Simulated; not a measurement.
# SnHSeS: the cost of one run

Program: an electronic-structure code. Level of theory: DFT PBE+D3(BJ), scalar-relativistic, plane waves, PAW. These are calculated values, not measurements.

34 further runs of the same task are left out: 34 set aside as unsound or not needed.

## (1) The structure to begin with

It takes space group Cm (No. 8, monoclinic). The conventional cell has a = 6.357 Å, b = 3.670 Å, c = 20.333 Å, α = 90.00°, β = 90.00°, γ = 90.00°. Around Sn (site symmetry m) lie 3 H at 1.91 to 2.85 Å and 3 S at 2.65 Å and 3 Se at 2.75 Å. S (site symmetry m) has 2 H at 1.89 Å and 3 Sn at 2.65 Å as nearest neighbours. Se (site symmetry m) is surrounded by 3 Sn at 2.75 Å. Around H (site symmetry m) lie 2 S at 1.89 Å and 1 Sn at 1.91 Å.

Structure file:

```
CELL_PARAMETERS angstrom
3.67026 0.00000 0.00000
-1.83513 3.17854 0.00000
0.00000 0.00000 20.33300
ATOMIC_POSITIONS crystal
Sn 0.00000 0.00000 0.28263
S 0.33333 0.66667 0.36065
Se 0.33333 0.66667 0.19672
H 0.77778 0.22222 0.34589
```

This is the geometry of the first run shown, built on a cell relaxed beforehand with the same method.

## (2) The scan

Atoms count from 1 in the order of the input.

H is moved along a line over the surface and along the normal, above a rigid substrate.

The axes are (1) position of H4 along the long diagonal of the hexagonal surface cell, from above S2: 9 values from 0.00 to 5.65 Å, periodic; (2) height of H4 above the plane of S2: 8 values from −0.30 to 3.11 Å.

Nothing else is relaxed. Points are written as (first, second).

## (3) Grid point (2.83 Å, −0.30 Å)

A dipole layer in the vacuum cancels the field that periodic copies would set up if the slab's two faces differ.

The input, input.yaml:

```yaml
crystal:
  lattice:
    - [3.670259754, 0.0, 0.0]
    - [-1.835129877, 3.1785381854, 0.0]
    - [0.0, 0.0, 20.3330043968]
  atoms:
    - { symbol: Sn, position: [0.0, 0.0, 0.2826327887] }
    - { symbol: S, position: [0.3333333333, 0.6666666667, 0.3606453947] }
    - { symbol: Se, position: [0.3333333333, 0.6666666667, 0.1967244939] }
    - { symbol: H, position: [0.7777777778, 0.2222222222, 0.3458910577], spin: 1.0 }
basis:
  ecutwfc: 420
kpoints:
  mp_grid: { grid: [9, 9, 1] }
hamiltonian:
  xc: pbe
  dispersion: d3bj
scf:
  occupations: { method: gaussian, width: 0.05 }
output:
  forces: true
  eigenvalues: true
  populations: true
magnetization:
  spin_polarized: true
efield:
  axis: 3
  dipole_correction: true
  ramp_width: 0.04
```

On the command line:

```
$ dft run input.yaml --threads 1 --pin off --max-ram 3072MiB --backend cpu --events-out ev --progress --plain --runs-dir out
```

What time and memory should one allow on 1 thread of Arm Neoverse V2, shared host?

About 42 s, with a peak of 0.55 GiB.
